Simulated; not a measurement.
**The series with 35 electrons, Np⁵⁸⁺ to Fl⁷⁹⁺**

An exercise on one series of results from a longer session: the logs are not shown, and one member is left open.

Method: scalar-relativistic Kohn-Sham, BLYP, spin-unpolarised, spherical densities, finite nucleus. Code: a radial shooting solver on a logarithmic mesh, Libxc functionals.

## What is computed

```
electrons     : 35
ions          : Np⁵⁸⁺, Pu⁵⁹⁺, Am⁶⁰⁺, Cm⁶¹⁺, Bk⁶²⁺, Cf⁶³⁺, Es⁶⁴⁺, Fm⁶⁵⁺, Md⁶⁶⁺, No⁶⁷⁺, Lr⁶⁸⁺, Rf⁶⁹⁺, Db⁷⁰⁺, Sg⁷¹⁺, Bh⁷²⁺, Hs⁷³⁺, Mt⁷⁴⁺, Ds⁷⁵⁺, Rg⁷⁶⁺, Cn⁷⁷⁺, Fl⁷⁹⁺
configuration : [Ar] 3d10 4s2 4p5
```

Outer shells as boxes (Hund's rule):

[Ar] 3d10 4s2 4p5
```
[Ar] core
3d [↑↓][↑↓][↑↓][↑↓][↑↓]
4s [↑↓]
4p [↑↓][↑↓][↑ ]
```

The first run:

Settings of this run:

```text
Z 93
configuration [Ar] 3d10 4s2 4p5
relativity scalar-relativistic
functional b88,lyp
spin unpolarised
nucleus finite rms 5.7436 fm
c 137.035999084
```

Steps of the session up to this table: Np⁵⁸⁺.

One table of the session follows, with a row left open; its other results are not shown here.

It belongs to the step «Np⁵⁸⁺». Radial moments (bohr):

| level | <r> | outermost maximum (interpolated) | 90 % within | nodes |
| --- | --- | --- | --- | --- |
| 1s | 0.01344 | 0.00797 | 0.0249 | 0 |
| 2s | 0.05633 | 0.0475 | 0.0880 | 1 |
| 2p | 0.05260 | 0.0407 | 0.0861 | 0 |
| 3s | ? | ? | ? | ? |
| 3p | 0.1471 | 0.136 | 0.219 | 1 |
| 3d | 0.1332 | 0.111 | 0.205 | 0 |
| 4s | 0.2856 | 0.282 | 0.404 | 3 |
| 4p | 0.2986 | 0.296 | 0.426 | 2 |

Estimate the missing values for 3s.

As computed: <r>: 0.1435; outermost maximum (interpolated): 0.134; 90 % within: 0.210; nodes: 2. In the column «<r>» it lies between 3d (0.1332) and 3p (0.1471).

Timing: 21 timed runs behind this took 0.09 to 0.1 s of wall time each (median 0.1 s), on one thread (processor not recorded).
